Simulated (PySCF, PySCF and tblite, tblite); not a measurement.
# C3H6FNSSi2: telling isomers apart by computed NMR

Aim: see whether computed shieldings tell isomers of C3H6FNSSi2 apart.

Computed with tblite 0.8.0 (tight binding) and PySCF 2.14.0 (DFT, with response routines of our own); each step states its level. Atoms count from 0 throughout.

## (1) The starting structure

14 atoms, charge 0, multiplicity 1; geometry from: MMFF94s geometry. This is the first candidate.

Bonds of the start (Å): C1–N2 1.30, C1–S7 1.69, C3–C5 1.40, C3–Si4 1.90, C5–S7 1.74, C5–Si6 1.86, F0–C1 1.36, N2–C3 1.40, Si4–H10 1.50, Si4–H8 1.49, Si4–H9 1.49, Si6–H11 1.49, Si6–H12 1.49, Si6–H13 1.49.

## (2) GFN2-xTB relaxation, isomer A, conformer 1

What the job is given:

```
{"job": {"xc": "GFN2-xTB", "basis": "xTB", "kind": "relax"}, "charge": 0, "multiplicity": 1}
F      3.676500    -1.266400     0.620800
C      2.386300    -0.898200     0.391300
N      2.032000     0.351800     0.394500
C      0.659000     0.445600     0.132900
Si    -0.191000     2.143000     0.070400
C     -0.005900    -0.774100    -0.040500
Si    -1.742100    -1.326100    -0.391500
S      1.171000    -2.047900     0.123600
H      0.771400     3.255600     0.293900
H     -1.270100     2.211800     1.091700
H     -0.830700     2.320900    -1.270400
H     -2.237400    -2.194200     0.718700
H     -2.633900    -0.141500    -0.487200
H     -1.785900    -2.080700    -1.670400
```

Started as:

```sh
$ OMP_NUM_THREADS=1 python ens_run.py task.json out
```

The driver reads the study from task.json and runs its stages one after another.

Output:

```text
step      E/eV     max force
  0    -648.30214    2.095
  1    -648.44588    0.467
  2    -648.46342    0.445
  3    -648.48011    0.380
  4    -648.49198    0.304
  5    -648.50053    0.210
  6    -648.50660    0.180
  7    -648.51112    0.236
  8    -648.51635    0.233
  9    -648.52130    0.213
 10    -648.52450    0.146
 11    -648.52599    0.100
 12    -648.52683    0.070
 13    -648.52774    0.107
 14    -648.52900    0.124
 15    -648.53038    0.092
 16    -648.53152    0.091
 17    -648.53232    0.100
 18    -648.53294    0.086
 19    -648.53349    0.063
 20    -648.53397    0.061
 21    -648.53435    0.056
 22    -648.53462    0.051
 23    -648.53484    0.048
 24    -648.53502    0.036
 25    -648.53502    0.037
 26    -648.53509    0.022
 27    -648.53517    0.016
 28    -648.53519    0.017
 29    -648.53523    0.012
 30    -648.53525    0.011
 31    -648.53527    0.010
 32    -648.53529    0.010
 33    -648.53531    0.013
 34    -648.53533    0.011
 35    -648.53534    0.007
 36    -648.53535    0.005
 37    -648.53535    0.006
 38    -648.53535    0.005
 39    -648.53536    0.005
 40    -648.53536    0.005
 41    -648.53536    0.004
```

Relaxing gained 0.233 eV and moved the atoms by 0.09 Å on average (rms).

## (3) Shieldings, isomer A, conformer 1: mPW1PW91/pcSseg-1 in acetonitrile

What the job is given:

```
{"job": {"xc": "mPW1PW91", "basis": "pcSseg-1", "solvent": "acetonitrile", "kind": "nmr", "pop": true}, "charge": 0, "multiplicity": 1}
F      3.639659    -1.129661     0.618970
C      2.376958    -0.818092     0.399917
N      1.932419     0.374577     0.373803
C      0.591065     0.403429     0.126868
Si    -0.203797     2.110868     0.060166
C      0.007893    -0.820819    -0.038395
Si    -1.770032    -1.307557    -0.390921
S      1.203566    -2.079550     0.123575
H      0.849199     3.089924     0.301136
H     -1.242949     2.179158     1.091509
H     -0.807211     2.289872    -1.263440
H     -2.232709    -2.167357     0.700126
H     -2.546994    -0.073380    -0.474002
H     -1.797742    -2.051886    -1.651479
```

Output:

```text
coarse grid: 14000 points
cycle   1  E = -1249.4642810909  dE =  1.219e+00  |g| = 5.694e-01  |ddm| = 3.754e+00
cycle   2  E = -1249.3623167261  dE =  1.020e-01  |g| = 9.168e-01  |ddm| = 1.004e+00
cycle   3  E = -1249.5294127833  dE = -1.671e-01  |g| = 7.927e-02  |ddm| = 6.586e-01
cycle   4  E = -1249.5303011864  dE = -8.884e-04  |g| = 5.229e-02  |ddm| = 1.161e-01
cycle   5  E = -1249.5308122376  dE = -5.111e-04  |g| = 8.696e-03  |ddm| = 4.178e-02
cycle   6  E = -1249.5308249043  dE = -1.267e-05  |g| = 2.697e-03  |ddm| = 9.829e-03
cycle   7  E = -1249.5308263513  dE = -1.447e-06  |g| = 1.147e-03  |ddm| = 3.597e-03
final grid: 124056 points
cycle   8  E = -1249.5823857361  dE = -2.013e-05  |g| = 6.291e-03  |ddm| = 2.464e-02
cycle   9  E = -1249.5823690254  dE =  1.671e-05  |g| = 1.043e-02  |ddm| = 1.595e-02
cycle  10  E = -1249.5823950664  dE = -2.604e-05  |g| = 9.643e-04  |ddm| = 1.020e-02
cycle  11  E = -1249.5823952658  dE = -1.994e-07  |g| = 2.210e-04  |ddm| = 9.061e-04
cycle  12  E = -1249.5823952769  dE = -1.112e-08  |g| = 6.204e-05  |ddm| = 2.221e-04
cycle  13  E = -1249.5823952776  dE = -6.594e-10  |g| = 2.673e-05  |ddm| = 7.530e-05
converged SCF energy = -1249.5823952776

GIAO shielding tensors (ppm)
atom      isotropic    diamagn.    paramagn.     s11        s22        s33       span
  0 F      253.540     469.433    -215.893    101.073    303.424    356.123    255.050
  1 C       -1.434     262.488    -263.923    -74.446     26.272     43.870    118.316
  2 N      -48.984     336.415    -385.399   -281.636    -37.477    172.159    453.795
  3 C       32.714     254.003    -221.289    -50.729     27.487    121.383    172.112
  4 Si     423.768     880.888    -457.119    391.826    428.481    450.997     59.171
  5 C       45.643     265.754    -220.111    -33.990     45.532    125.387    159.377
  6 Si     428.917     880.756    -451.838    413.925    417.221    455.607     41.682
  7 S      246.281    1057.230    -810.949     62.544    287.084    389.215    326.671
  8 H       27.228      28.941      -1.714     23.007     26.360     32.316      9.309
  9 H       27.134      29.557      -2.424     23.454     26.237     31.709      8.255
 10 H       27.133      29.554      -2.421     23.454     26.237     31.710      8.256
 11 H       27.135      28.738      -1.602     23.397     25.487     32.522      9.126
 12 H       27.082      29.662      -2.580     22.723     27.279     31.245      8.523
 13 H       27.135      28.737      -1.602     23.402     25.479     32.523      9.122
```

It took 2.2 min on 1 thread of Intel Xeon at 2.50GHz, shared host; peak memory 0.95 GiB.

Key values: HOMO -7.37 eV, LUMO -1.34 eV; dipole 3.08 D.

Orbitals, density, ELF and potential are computed afterwards from the orbital file.

Frontier orbitals at mPW1PW91/pcSseg-1, with the share of their density that lies nearest to each atom:

```csv
orbital,energy (eV),lies on
HOMO,-7.37,"C3, C5 about 26 % each; C1 17 %; S7 10 %"
LUMO,-1.34,"C5 23 %; C1, C3 about 17 % each; S7 17 %"
```

ELF in a plane through or near 10 of the atoms.

Values, 10 rows by 14 columns:
```
0.00 0.00 0.00 0.00 0.00 0.00 0.00 0.00 0.00 0.00 0.00 0.00 0.00 0.00
0.00 0.00 0.00 0.00 0.00 0.00 0.08 0.38 0.25 0.02 0.00 0.00 0.00 0.00
0.00 0.00 0.00 0.01 0.01 0.00 0.51 0.94 0.82 0.05 0.43 0.37 0.01 0.00
0.00 0.00 0.01 0.19 0.37 0.15 0.25 0.28 0.37 0.63 0.74 0.83 0.20 0.00
0.00 0.00 0.03 0.19 0.75 0.20 0.49 0.41 0.10 0.86 0.31 0.06 0.01 0.00
0.00 0.00 0.08 0.96 0.99 0.49 0.22 0.42 0.41 0.51 0.94 0.42 0.00 0.00
0.00 0.00 0.07 0.98 0.99 0.04 0.17 0.23 0.59 0.03 0.06 0.00 0.00 0.00
0.00 0.00 0.00 0.00 0.00 0.07 0.46 0.30 0.77 1.00 0.94 0.01 0.00 0.00
0.00 0.00 0.00 0.00 0.00 0.01 0.10 0.14 0.85 1.00 0.67 0.00 0.00 0.00
0.00 0.00 0.00 0.00 0.00 0.00 0.00 0.00 0.00 0.01 0.00 0.00 0.00 0.00
```
The map spans 11.7 Å across and 10.7 Å up, centred on the molecule. Atoms in the plane (x, y in Å): F0 (3.3, 2.1), C1 (2.1, 1.4), N2 (2.0, 0.2), C3 (0.7, -0.2), Si4 (0.4, -2.1), C5 (-0.2, 0.8), Si6 (-2.1, 0.8), S7 (0.6, 2.3), H8 (1.7, -2.7), H12 (-2.5, -0.6).

On the surface of density 0.002 e/bohr³ the electrostatic potential runs from -1.71 V near N2 to 1.58 V near H11.

## (4) Single-point energy, isomer A, conformer 1: B3LYP/def2-SVP in acetonitrile

Changed since step 3:

```diff
@@ -1,2 +1,2 @@
-{"job": {"xc": "mPW1PW91", "basis": "pcSseg-1", "solvent": "acetonitrile", "kind": "nmr", "pop": true}, "charge": 0, "multiplicity": 1}
+{"job": {"xc": "B3LYP", "basis": "def2-SVP", "solvent": "acetonitrile", "kind": "sp"}, "charge": 0, "multiplicity": 1}
 F      3.639659    -1.129661     0.618970
```

Output:

```text
coarse grid: 14000 points
cycle   1  E = -1248.9887349861  dE =  1.130e+00  |g| = 6.080e-01  |ddm| = 4.154e+00
cycle   2  E = -1248.8408722008  dE =  1.479e-01  |g| = 1.031e+00  |ddm| = 1.352e+00
cycle   3  E = -1249.0643715033  dE = -2.235e-01  |g| = 9.961e-02  |ddm| = 9.336e-01
cycle   4  E = -1249.0660683697  dE = -1.697e-03  |g| = 5.909e-02  |ddm| = 1.560e-01
cycle   5  E = -1249.0667421517  dE = -6.738e-04  |g| = 8.953e-03  |ddm| = 5.412e-02
cycle   6  E = -1249.0667589421  dE = -1.679e-05  |g| = 3.210e-03  |ddm| = 1.310e-02
cycle   7  E = -1249.0667612530  dE = -2.311e-06  |g| = 1.127e-03  |ddm| = 4.358e-03
final grid: 124056 points
cycle   8  E = -1249.2165243106  dE = -1.611e-05  |g| = 5.453e-03  |ddm| = 2.324e-02
cycle   9  E = -1249.2165093134  dE =  1.500e-05  |g| = 9.786e-03  |ddm| = 1.427e-02
cycle  10  E = -1249.2165308133  dE = -2.150e-05  |g| = 7.693e-04  |ddm| = 9.623e-03
cycle  11  E = -1249.2165309512  dE = -1.378e-07  |g| = 1.754e-04  |ddm| = 8.181e-04
cycle  12  E = -1249.2165309576  dE = -6.465e-09  |g| = 4.961e-05  |ddm| = 2.046e-04
cycle  13  E = -1249.2165309582  dE = -5.398e-10  |g| = 2.177e-05  |ddm| = 7.678e-05
converged SCF energy = -1249.2165309582
```

Wall time 31 s (1 thread of Intel Xeon at 2.50GHz, shared host); peak memory 0.66 GiB.

This run: HOMO -6.97 eV, LUMO -1.30 eV; dipole 2.76 D.

## (5) Averages, isomer A: properties at mPW1PW91/pcSseg-1 in acetonitrile

What the job is given:

```
{"job": {"study": "conf", "smiles": "Fc1nc([SiH3])c([SiH3])s1", "search": {"seed": 7235, "n_embed": 45, "ff_keep": 10, "window": 2.5, "nmax": 4, "temps": [250, 298.15, 350], "t_ref": 298.15, "order": 0.002}, "level": {"nmr": {"xc": "mPW1PW91", "basis": "pcSseg-1", "solvent": "acetonitrile"}, "sp": {"xc": "B3LYP", "basis": "def2-SVP", "solvent": "acetonitrile"}}, "kind": "conf"}, "charge": 0, "multiplicity": 1}
F      3.639659    -1.129661     0.618970
C      2.376958    -0.818092     0.399917
N      1.932419     0.374577     0.373803
C      0.591065     0.403429     0.126868
Si    -0.203797     2.110868     0.060166
C      0.007893    -0.820819    -0.038395
Si    -1.770032    -1.307557    -0.390921
S      1.203566    -2.079550     0.123575
H      0.849199     3.089924     0.301136
H     -1.242949     2.179158     1.091509
H     -0.807211     2.289872    -1.263440
H     -2.232709    -2.167357     0.700126
H     -2.546994    -0.073380    -0.474002
H     -1.797742    -2.051886    -1.651479
```

Output:

```text
conformer  sym    E(xTB)   E(DFT)   G(298.15 K)  weight  dipole/D
    1     Cs      0.000    0.000    0.000   1.0000    2.761

mean shielding (ppm) by class
class atoms           250 K   298.15 K      350 K
  0 F  0             253.54     253.54     253.54
  1 C  1             -1.434     -1.434     -1.434
  2 N  2            -48.984    -48.984    -48.984
  3 C  3             32.714     32.714     32.714
  4 Si 4            423.768    423.768    423.768
  5 C  5             45.643     45.643     45.643
  6 Si 6            428.918    428.918    428.918
  7 S  7            246.281    246.281    246.281
  8 H  8,9,10        27.165     27.165     27.165
  9 H  11,12,13      27.117     27.117     27.117
```

The search (ETKDG and KDG, MMFF94s, GFN2-xTB) embedded 45 structures, kept 1 distinct ones after the force field and 1 after xTB; 1 was carried on (window 2.5 kcal/mol at the search's own energies). Energies: B3LYP/def2-SVP in acetonitrile with D3(BJ).

Conformer by conformer (298 K):

```
no.  group  mirror pair  ΔE xTB  ΔE DFT    ΔG  weight (%)  μ (D)     A, B, C (GHz)
  1     Cs           no    0.00    0.00  0.00       100.0   2.76  1.51, 1.00, 0.61
```

Energies in kcal/mol. ΔG holds xTB vibrations and rotation, symmetry numbers and mirror pairs.

Shifts against references run at the same level (13C TMS 187.0, 1H TMS 31.74, 29Si TMS 347.7 ppm of shielding), by class of atoms, at 298 K:

```csv
atoms,environment,average
C1,aromatic carbon bearing fluorine,188.4
C3,substituted aromatic carbon next to a ring nitrogen,154.3
C5,substituted aromatic carbon next to the ring sulfur,141.3
"H11, H12, H13",hydrogen on a silicon bonded to C,4.62
"H8, H9, H10",hydrogen on a silicon bonded to C,4.57
F0,aryl fluorine,253.5 (σ)
N2,pyridine-type nitrogen of an azole,-49.0 (σ)
Si4,"silicon bonded to C, 3 H",-76.1
Si6,"silicon bonded to C, 3 H",-81.2
S7,aromatic ring sulfur,246 (σ)
```

Effective distances for nuclear Overhauser effects, ⟨r⁻⁶⟩^(−1/6) over all pairs of two classes (Å): H8···H11 3.79.

## (6) GFN2-xTB relaxation, isomer B, conformer 1

What the job is given:

```
{"job": {"xc": "GFN2-xTB", "basis": "xTB", "kind": "relax"}, "charge": 0, "multiplicity": 1}
F     -1.305300    -0.774800    -2.292300
C     -0.579600    -0.411200    -1.238700
N      0.810300    -0.455300    -1.270000
C      1.274800    -0.049900    -0.120500
Si     3.062100     0.037900     0.253700
S      0.111700     0.369400     1.072000
C     -1.144800     0.005400    -0.048100
Si    -2.876900     0.223800     0.511900
H      3.423600    -0.839200     1.398200
H      3.894800    -0.374900    -0.909200
H      3.449600     1.427200     0.612500
H     -3.831900    -0.145400    -0.577000
H     -3.132200     1.634100     0.905100
H     -3.157100    -0.647400     1.680200
```

Output:

```text
step      E/eV     max force
  0    -648.38425    2.254
  1    -648.54704    0.856
  2    -648.58814    0.600
  3    -648.60857    0.365
  4    -648.61669    0.256
  5    -648.62128    0.159
  6    -648.62465    0.141
  7    -648.62640    0.113
  8    -648.62737    0.084
  9    -648.62836    0.075
 10    -648.62960    0.081
 11    -648.63085    0.081
 12    -648.63181    0.067
 13    -648.63245    0.076
 14    -648.63299    0.065
 15    -648.63359    0.073
 16    -648.63442    0.078
 17    -648.63553    0.079
 18    -648.63683    0.100
 19    -648.63802    0.096
 20    -648.63891    0.076
 21    -648.63955    0.062
 22    -648.64011    0.054
 23    -648.64068    0.069
 24    -648.64126    0.094
 25    -648.64190    0.082
 26    -648.64259    0.083
 27    -648.64324    0.068
 28    -648.64368    0.052
 29    -648.64390    0.034
 30    -648.64390    0.034
 31    -648.64396    0.023
 32    -648.64409    0.029
 33    -648.64413    0.032
 34    -648.64423    0.024
 35    -648.64428    0.025
 36    -648.64435    0.022
 37    -648.64442    0.024
 38    -648.64447    0.016
 39    -648.64450    0.012
 40    -648.64452    0.015
 41    -648.64455    0.023
 42    -648.64457    0.021
 43    -648.64459    0.012
 44    -648.64461    0.010
 45    -648.64462    0.009
 46    -648.64464    0.010
 47    -648.64465    0.006
 48    -648.64465    0.006
 49    -648.64465    0.006
 50    -648.64466    0.006
 51    -648.64466    0.005
 52    -648.64467    0.005
 53    -648.64467    0.005
 54    -648.64467    0.005
 55    -648.64468    0.003
```

The energy fell by 0.260 eV, and the atoms moved 0.11 Å (root mean square).

## (7) Shieldings, isomer B, conformer 1: mPW1PW91/pcSseg-1 in acetonitrile

What the job is given:

```
{"job": {"xc": "mPW1PW91", "basis": "pcSseg-1", "solvent": "acetonitrile", "kind": "nmr", "pop": false}, "charge": 0, "multiplicity": 1}
F     -1.276542    -0.738466    -2.195547
C     -0.572105    -0.377609    -1.119950
N      0.766000    -0.418860    -1.181626
C      1.308320    -0.043187    -0.072095
Si     3.166289     0.027101     0.215408
S      0.126270     0.395638     1.146287
C     -1.153587     0.034357     0.047067
Si    -2.971107     0.210864     0.479882
H      3.464589    -0.854236     1.346324
H      3.806414    -0.408601    -1.017593
H      3.499476     1.409829     0.564132
H     -3.731244    -0.184254    -0.699893
H     -3.200087     1.610644     0.841510
H     -3.233365    -0.663693     1.623927
```

Output:

```text
coarse grid: 14000 points
cycle   1  E = -1249.4929163030  dE =  1.179e+00  |g| = 5.002e-01  |ddm| = 3.751e+00
cycle   2  E = -1249.4626215134  dE =  3.029e-02  |g| = 6.663e-01  |ddm| = 7.590e-01
cycle   3  E = -1249.5388229273  dE = -7.620e-02  |g| = 5.234e-02  |ddm| = 4.337e-01
cycle   4  E = -1249.5391110885  dE = -2.882e-04  |g| = 3.653e-02  |ddm| = 7.460e-02
cycle   5  E = -1249.5394324633  dE = -3.214e-04  |g| = 9.511e-03  |ddm| = 3.762e-02
cycle   6  E = -1249.5394526333  dE = -2.017e-05  |g| = 2.472e-03  |ddm| = 1.032e-02
cycle   7  E = -1249.5394539365  dE = -1.303e-06  |g| = 9.155e-04  |ddm| = 2.673e-03
final grid: 124056 points
cycle   8  E = -1249.5907972267  dE = -1.823e-05  |g| = 5.760e-03  |ddm| = 1.985e-02
cycle   9  E = -1249.5907868623  dE =  1.036e-05  |g| = 8.882e-03  |ddm| = 1.341e-02
cycle  10  E = -1249.5908048535  dE = -1.799e-05  |g| = 5.796e-04  |ddm| = 8.248e-03
cycle  11  E = -1249.5908049074  dE = -5.382e-08  |g| = 2.679e-04  |ddm| = 6.027e-04
cycle  12  E = -1249.5908049222  dE = -1.481e-08  |g| = 5.573e-05  |ddm| = 2.195e-04
cycle  13  E = -1249.5908049227  dE = -5.157e-10  |g| = 2.321e-05  |ddm| = 6.512e-05
converged SCF energy = -1249.5908049227

GIAO shielding tensors (ppm)
atom      isotropic    diamagn.    paramagn.     s11        s22        s33       span
  0 F      287.196     474.092    -186.896    168.724    326.170    366.695    197.971
  1 C       10.123     250.602    -240.479    -52.531     29.828     53.073    105.605
  2 N      -81.634     336.549    -418.184   -337.364   -105.584    198.044    535.408
  3 C        7.218     261.928    -254.710    -70.937    -31.159    123.750    194.687
  4 Si     420.564     879.824    -459.260    391.832    418.543    451.318     59.486
  5 S      130.117    1059.912    -929.796   -152.775    266.996    276.128    428.903
  6 C       70.757     269.103    -198.346     12.530     40.527    159.213    146.683
  7 Si     433.717     879.877    -446.160    420.173    426.931    454.047     33.875
  8 H       27.027      28.272      -1.245     23.398     25.835     31.848      8.449
  9 H       27.182      28.006      -0.824     23.041     26.291     32.214      9.172
 10 H       27.028      28.273      -1.245     23.401     25.837     31.848      8.448
 11 H       27.047      28.234      -1.187     22.658     26.676     31.807      9.149
 12 H       27.187      28.287      -1.100     23.233     25.630     32.698      9.465
 13 H       27.188      28.289      -1.101     23.237     25.628     32.700      9.463
```

It took 86 s on 1 thread of Intel Xeon at 2.50GHz, shared host; peak memory 0.95 GiB.

Key values: HOMO -7.30 eV, LUMO -1.59 eV; dipole 3.04 D.

## (8) Single-point energy, isomer B, conformer 1: B3LYP/def2-SVP in acetonitrile

Changed since step 7:

```diff
@@ -1,2 +1,2 @@
-{"job": {"xc": "mPW1PW91", "basis": "pcSseg-1", "solvent": "acetonitrile", "kind": "nmr", "pop": false}, "charge": 0, "multiplicity": 1}
+{"job": {"xc": "B3LYP", "basis": "def2-SVP", "solvent": "acetonitrile", "kind": "sp"}, "charge": 0, "multiplicity": 1}
 F     -1.276542    -0.738466    -2.195547
```

Output:

```text
coarse grid: 14000 points
cycle   1  E = -1249.0193315378  dE =  1.091e+00  |g| = 5.373e-01  |ddm| = 4.149e+00
cycle   2  E = -1248.9694846092  dE =  4.985e-02  |g| = 7.515e-01  |ddm| = 1.151e+00
cycle   3  E = -1249.0743157446  dE = -1.048e-01  |g| = 6.162e-02  |ddm| = 6.835e-01
cycle   4  E = -1249.0747302921  dE = -4.145e-04  |g| = 4.621e-02  |ddm| = 1.008e-01
cycle   5  E = -1249.0752609084  dE = -5.306e-04  |g| = 8.219e-03  |ddm| = 4.877e-02
cycle   6  E = -1249.0752758518  dE = -1.494e-05  |g| = 3.420e-03  |ddm| = 1.155e-02
cycle   7  E = -1249.0752786665  dE = -2.815e-06  |g| = 1.046e-03  |ddm| = 3.931e-03
final grid: 124056 points
cycle   8  E = -1249.2247351992  dE = -1.487e-05  |g| = 4.483e-03  |ddm| = 1.927e-02
cycle   9  E = -1249.2247286197  dE =  6.579e-06  |g| = 7.267e-03  |ddm| = 1.103e-02
cycle  10  E = -1249.2247393696  dE = -1.075e-05  |g| = 4.431e-04  |ddm| = 7.047e-03
cycle  11  E = -1249.2247394122  dE = -4.262e-08  |g| = 2.311e-04  |ddm| = 6.561e-04
cycle  12  E = -1249.2247394255  dE = -1.327e-08  |g| = 4.947e-05  |ddm| = 2.585e-04
cycle  13  E = -1249.2247394262  dE = -6.421e-10  |g| = 1.971e-05  |ddm| = 7.680e-05
converged SCF energy = -1249.2247394262
```

It took 37 s on 1 thread of Intel Xeon at 2.50GHz, shared host; peak memory 0.66 GiB.

Key values: HOMO -6.89 eV, LUMO -1.54 eV; dipole 2.76 D.

[end of part 1 of 3]
